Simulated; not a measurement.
# Ca: candidate structures, part 4 of 4

Which of 2 starting structures gives the lowest energy for Ca? Each is relaxed alike.

DFT PBE, scalar-relativistic, plane waves, PAW.

**8. Full relaxation (candidate B)**

Input file input.yaml:

```yaml
crystal:
  lattice:
    - [0.0, 2.7690313748, 2.7690313748]
    - [2.7690313748, 0.0, 2.7690313748]
    - [2.7690313748, 2.7690313748, 0.0]
  atoms:
    - { symbol: Ca, position: [0.5, 0.5, 0.5] }
basis:
  ecutwfc: 420
kpoints:
  mp_grid: { grid: [18, 18, 18] }
hamiltonian:
  xc: pbe
scf:
  occupations: { method: gaussian, width: 0.1 }
output:
  forces: true
  stress: true
  eigenvalues: true
relax:
  adjacent_minimum: "off"
  f_tol: 0.01
  max_steps: 80
  cell: { stress_tol: 0.05 }
```

Standard output:

```text
Warning: RAYON_NUM_THREADS=1 ignored (pool sized by the plan → 1); use --threads N
Engine: dft, aarch64-unknown-linux-gnu
Pseudopotentials: kind: paw
Pseudopotential: Ca, paw, valence charge 10, recommended cutoff 420 eV (normal), Ca.paw
Functional definition: PBE
  parameter kappa = 0.804
  parameter beta = 0.06672455060314922
  exchange = pbe_x(kappa = kappa, mu = beta*pi^2/3)
  correlation = pbe_c(beta = beta)
Crystal: 1 atoms, lattice volume = 42.463 Å³
Basis set: ecut = 420 eV, 869 PW (Γ), exchange–correlation on 54×54×54 points (8 copies of the dense FFT grid, shifted against one another)
Bands: 9, of which v1, the nominal top of the filled ones, is band 5 counted from 1 (4 counted from 0)
Symmetry: 48 space group operations
Space group: Fm-3m (ITA 225), of the structure as read, at distance tolerance 3.5e-5 Å
k-points: 195 of 5832
Non-local potential: Ca, projectors of the file, l = 0: 3, l = 1: 2, l = 2: 2
PAW form: soft (Blöchl's): semilocal exchange-correlation on the pseudo side does not see the compensation charge
PAW one-centre angular grid: Ca, 110 points (default); XC on 64 Gauss nodes
Initial density: superposition of atomic densities (neutral atoms: chi_scale 0, normalization atom), corrected by the library's trained network
Initial wavefunctions: pseudopotential atomic-orbital guess
Functional: x = pbe(κ = 0.804, μ = 0.2195149727645171), c = pbe(β = 0.06672455060314922)
SCF iter   1: F=—  HF=-1816.863032 eV  |F-HF|=—  |Δ(HF+E_count)|=         —  Δρ=8.04e-4  dr2=3.29e-4  ethr=1.77e-3  ⟨swp⟩=5.8  Hψ=14262  notcnv=0
preconditioner: auto → none  [metal: Δε(μ)=0.014 eV  Ē_g=3.530 eV  σ=0.100 eV  W_gap=0.08  n_scr=8 (ndim 8)  ℏωp=8.1 eV  f_vac=0.000  D(μ)=1.47/eV (n_scr^D=14)  sad-step TF]
SCF iter   2: F=—  HF=-1816.863139 eV  |F-HF|=—  |Δ(HF+E_count)|=   1.08e-4  Δρ=4.77e-4  dr2=1.12e-4  ethr=3.29e-6  ⟨swp⟩=2.4  Hψ=4231  notcnv=0
SCF iter   3: F=—  HF=-1816.863201 eV  |F-HF|=—  |Δ(HF+E_count)|=   6.19e-5  Δρ=1.38e-4  dr2=1.48e-5  ethr=1.12e-6  ⟨swp⟩=2.0  Hψ=1955  notcnv=0
SCF iter   4: F=—  HF=-1816.863194 eV  |F-HF|=—  |Δ(HF+E_count)|=   6.59e-6  Δρ=4.75e-5  dr2=1.17e-6  ethr=1.48e-7  ⟨swp⟩=2.6  Hψ=2756  notcnv=0
SCF iter   5: F=—  HF=-1816.863195 eV  |F-HF|=—  |Δ(HF+E_count)|=   2.74e-7  Δρ=1.73e-5  dr2=2.62e-7  ethr=1.17e-8  ⟨swp⟩=2.0  Hψ=2757  notcnv=0
SCF iter   6: F=-1816.863195 eV  HF=-1816.863195 eV  |F-HF|=2.15e-8  |Δ(HF+E_count)|=   9.88e-8  Δρ=5.94e-6  dr2=3.01e-8  ethr=1.00e-9  ⟨swp⟩=4.9  Hψ=8598  notcnv=0
SCF 1 converged in 6 iterations: F = -1816.863195 eV  dr2 = 3.01e-8
relax step   1: F+E_penalty+E_count = -1816.86319455 eV  Δ(F+E_penalty+E_count) = +0.000e0 eV  max|allowed force component| = 0.000e0 eV/Å  Δτ_max = 0.0000 Å  P = -0.108 GPa  Ω = 42.463 Å³  (6 SCF iters, dr2 threshold 1.00e-7 eV, accepted)
Crystal: 1 atoms, lattice volume = 42.346 Å³
Initial density: handed on by an earlier stage of this run
Initial wavefunctions: those handed on with the density
iter 1 solved again at ethr=1.21e-8 eV; its pass at ethr=3.10e-3 eV (dr2=1.21e-6 eV) is discarded
SCF iter   1: F=—  HF=-1816.863263 eV  |F-HF|=—  |Δ(HF+E_count)|=         —  Δρ=3.90e-5  dr2=1.01e-6  ethr=1.21e-8  ⟨swp⟩=2.1  Hψ=14376  notcnv=0
preconditioner: auto → none  [metal: Δε(μ)=0.017 eV  Ē_g=3.526 eV  σ=0.100 eV  W_gap=0.09  n_scr=8 (ndim 8)  ℏωp=8.1 eV  f_vac=0.000  D(μ)=1.47/eV (n_scr^D=14)]
SCF iter   2: F=—  HF=-1816.863261 eV  |F-HF|=—  |Δ(HF+E_count)|=   1.59e-6  Δρ=2.06e-5  dr2=1.88e-7  ethr=1.01e-8  ⟨swp⟩=2.4  Hψ=2536  notcnv=0
SCF iter   3: F=-1816.863261 eV  HF=-1816.863261 eV  |F-HF|=1.08e-9  |Δ(HF+E_count)|=   2.79e-8  Δρ=3.87e-6  dr2=7.52e-9  ethr=2.94e-10  ⟨swp⟩=3.0  Hψ=6155  notcnv=0
SCF 2 converged in 3 iterations: F = -1816.863261 eV  dr2 = 7.52e-9
relax step   2: F+E_penalty+E_count = -1816.86326115 eV  Δ(F+E_penalty+E_count) = -6.661e-5 eV  max|allowed force component| = 0.000e0 eV/Å  Δτ_max = 0.0000 Å  P = -0.061 GPa  Ω = 42.346 Å³  energy of the carried Pulay correction = +4.613e-6 eV  (3 SCF iters, dr2 threshold 2.94e-8 eV, accepted)
Crystal: 1 atoms, lattice volume = 42.196 Å³
iter 1 solved again at ethr=1.87e-8 eV; its pass at ethr=3.10e-3 eV (dr2=1.87e-6 eV) is discarded
SCF iter   1: F=—  HF=-1816.863297 eV  |F-HF|=—  |Δ(HF+E_count)|=         —  Δρ=5.07e-5  dr2=1.58e-6  ethr=1.87e-8  ⟨swp⟩=2.1  Hψ=14553  notcnv=0
preconditioner: auto → none  [metal: Δε(μ)=0.015 eV  Ē_g=3.532 eV  σ=0.100 eV  W_gap=0.08  n_scr=8 (ndim 8)  ℏωp=8.1 eV  f_vac=0.000  D(μ)=1.48/eV (n_scr^D=14)]
SCF iter   2: F=—  HF=-1816.863296 eV  |F-HF|=—  |Δ(HF+E_count)|=   1.55e-6  Δρ=2.73e-5  dr2=3.39e-7  ethr=1.58e-8  ⟨swp⟩=2.0  Hψ=2357  notcnv=0
SCF iter   3: F=—  HF=-1816.863296 eV  |F-HF|=—  |Δ(HF+E_count)|=   6.46e-8  Δρ=4.54e-6  dr2=9.88e-9  ethr=3.39e-9  ⟨swp⟩=1.0  Hψ=1755  notcnv=0
SCF iter   4: F=-1816.863296 eV  HF=-1816.863296 eV  |F-HF|=1.14e-12  |Δ(HF+E_count)|=  6.39e-10  Δρ=8.21e-7  dr2=7.84e-11  ethr=9.31e-11  ⟨swp⟩=4.0  Hψ=4815  notcnv=0
SCF 3 converged in 4 iterations: F = -1816.863296 eV  dr2 = 7.84e-11
relax step   3: F+E_penalty+E_count = -1816.86329565 eV  Δ(F+E_penalty+E_count) = -3.450e-5 eV  max|allowed force component| = 0.000e0 eV/Å  Δτ_max = 0.0000 Å  P = +0.000 GPa  Ω = 42.196 Å³  energy of the carried Pulay correction = +1.054e-5 eV  (4 SCF iters, dr2 threshold 9.31e-9 eV, accepted)
Initial wavefunctions: pseudopotential atomic-orbital guess (no wavefunctions were taken with the density)
iter 1 solved again at ethr=4.13e-8 eV; its pass at ethr=3.10e-3 eV (dr2=4.13e-6 eV) is discarded
SCF iter   1: F=—  HF=-1816.863286 eV  |F-HF|=—  |Δ(HF+E_count)|=         —  Δρ=6.85e-6  dr2=2.71e-9  ethr=4.13e-8  ⟨swp⟩=3.3  Hψ=19900  notcnv=0
preconditioner: auto → none  [metal: Δε(μ)=0.015 eV  Ē_g=3.533 eV  σ=0.100 eV  W_gap=0.08  n_scr=8 (ndim 8)  ℏωp=8.1 eV  f_vac=0.000  D(μ)=1.48/eV (n_scr^D=14)]
SCF iter   2: F=—  HF=-1816.863285 eV  |F-HF|=—  |Δ(HF+E_count)|=   1.06e-6  Δρ=3.28e-6  dr2=5.85e-10  ethr=2.71e-11  ⟨swp⟩=2.2  Hψ=2567  notcnv=0
SCF iter   3: F=-1816.863285 eV  HF=-1816.863285 eV  |F-HF|=1.82e-12  |Δ(HF+E_count)|=  2.18e-10  Δρ=1.37e-7  dr2=9.97e-13  ethr=1.00e-12  ⟨swp⟩=5.0  Hψ=9025  notcnv=0
SCF 4 converged in 3 iterations: F = -1816.863285 eV  dr2 = 9.97e-13
relax step   4: F+E_penalty+E_count = -1816.86328518 eV  Δ(F+E_penalty+E_count) = +1.047e-5 eV  max|allowed force component| = 0.000e0 eV/Å  Δτ_max = 0.0000 Å  P = +0.000 GPa  Ω = 42.196 Å³  stress off target by 2.47e-4 GPa  SCF on the basis re-selected at this cell (its energy is not comparable with the rows above)  (3 SCF iters)
basis re-selected at this cell: Δ(F+E_penalty+E_count) = +1.047e-5 eV, ΔP = -0.000 GPa vs the last step (what re-selecting the basis moved, of the pressure what is left beyond the Pulay correction that the steps carried, after the strain that the cell walked since its last selection, with what the two solves' SCF thresholds leave and, on support functions, any second-order correction that the steps lacked; it is no measure of the basis error at this ecutwfc). This SCF's stress stands 2.47e-4 GPa from its target on what of the cell is left free (relax.cell.stress_tol is 5.00e-2 GPa) and its largest allowed force component is 0.00e0 eV/Å (relax.f_tol is 1.00e-2 eV/Å): within both
SCF converged after 3 iterations
Free energy (F): -1816.863285 eV
Harris-Foulkes:  -1816.863285 eV  (|F-HF|=1.82e-12)
Internal energy: -1816.855895 eV  (E = F + TS)
E sigma→0 (E₀):  -1816.859590 eV
Entropy (-TS):   -0.007390 eV (-7.390 meV/atom)
Fermi energy:    4.941113 eV
--- Per-component energies (eV) ---
  E_band       = -175.272247
  E_kinetic    = 275.496719
  E_local      = -848.539818  (includes V_loc(G=0)·N_el)
  E_nonlocal   = 63.652684
  E_hartree    = 283.977726
  E_xc         = -135.885535
  E_vxc        = -169.371673  (∫ρ·V_xc dr)
  E_paw        = -858.240816  (= ΣΔE_a)
  E_vpaw       = -64.465601  (= ΣTr[D̂ρ^β])
  E_aug_tail   = -0.000006  (compensation charges beyond the density's cutoff)
  E_ewald      = -597.316849
  E_smearing   = -0.007390  (= −TS)
  E_closure    = -0.000000  (closes the sum)
  Σ components = -1816.863285   (vs F -1816.863285, Δ=0.00e0)
--- Forces (eV/Å), atoms counted from 1 ---
  atom   1  Ca     0.00000000    -0.00000000    -0.00000000
  max |Σ_I F_I| component: 2.10e-29 eV/Å
--- Stress (GPa, compression-positive) ---
        0.000247       0.000000       0.000000
        0.000000       0.000247       0.000000
        0.000000       0.000000       0.000247
  P = ⅓ Tr σ = 0.0002 GPa (0.002 kbar)
--- Band table (eV; the first three rows and the last of 195) ---
  k-point 0: bands = ["-37.0854", "-18.0015", "-18.0015", "-18.0015", "0.9224", "7.2786", "7.2786", "7.2786", "8.3461"]
  k-point 1: bands = ["-37.0850", "-18.0057", "-18.0021", "-18.0021", "0.9753", "7.2206", "7.2994", "7.2994", "8.3275"]
  k-point 2: bands = ["-37.0838", "-18.0179", "-18.0037", "-18.0037", "1.1323", "7.0578", "7.3532", "7.3532", "8.2846"]
  k-point 194: bands = ["-37.0674", "-18.0986", "-18.0848", "-18.0531", "5.1150", "5.6095", "5.6725", "7.5563", "9.2144"]
--- Relaxed structure (3 steps of the walk, 3 accepted, 1 SCFs on fresh bases) ---
  F+E_penalty+E_count = -1816.86328518 eV   max|allowed force component| = 0.000e0 eV/Å   (the final SCF, on the basis selected at the relaxed cell)
  cell:  # Å, volume = 42.1959 Å³
    - [-3.550837385424114e-34, 2.76320635306393, 2.76320635306393]
    - [2.76320635306393, 9.016420042584775e-35, 2.76320635306393]
    - [2.76320635306393, 2.76320635306393, 3.5607892839258633e-34]
  atoms:
    - { symbol: Ca, position: [0.5, 0.5, 0.5] }
```

Run time: 16 s. Hardware: 1 thread of an Arm CPU, shared host; peak memory 0.43 GiB.

Step by step:

```
step  energy from step 1 (eV/cell)  largest force component (eV/Å)  pressure (GPa)  volume (Å³)
   1                        0.0000                          0.0000           -0.11        42.46
   2                       -0.0001                          0.0000           -0.06        42.35
   3                       -0.0001                          0.0000            0.00        42.20
   4                       -0.0001                          0.0000            0.00        42.20
```

Step 1 is the start. Step 4 repeats the geometry before it on a plane-wave basis chosen anew for that cell, so its energy need not be comparable with the rows above.

Lengths and angles in the start's conventional setting:

|  | before | after | change |
| --- | --- | --- | --- |
| a (Å) | 5.538 | 5.526 | -0.2 % |
| b (Å) | 5.538 | 5.526 | -0.2 % |
| c (Å) | 5.538 | 5.526 | -0.2 % |
| volume (Å³/atom) | 42.46 | 42.20 | -0.6 % |
| shortest distance (Å) | 3.916 | 3.908 | -0.2 % |
| space group (0.01 Å) | Fm-3m | Fm-3m | same |

The run keeps the 48 symmetry operations of the start, so it could not have lowered the symmetry.

**9. Results**

What follows sums up all 4 parts. Changes of volume or cell count from the first structure of part 1.

```
candidate                               start  space group at the end  atoms  volume (Å³/atom)  energy above the lowest (meV/atom)  gap on the mesh (eV)
        B          iodine type (Cmce, No. 64)                   Fm-3m      1             42.20                                 0.0                  0.00
        A  samarium (9R) type (R-3m, No. 166)                    R-3m      3             42.36                                 2.7                  0.00
```

What this shows: B and A end within 2.7 meV/atom of each other, too close to rank at this accuracy. Other structures, not tried here, may lie lower. Candidate B ended in another space group than at the start: Cmce to Fm-3m.
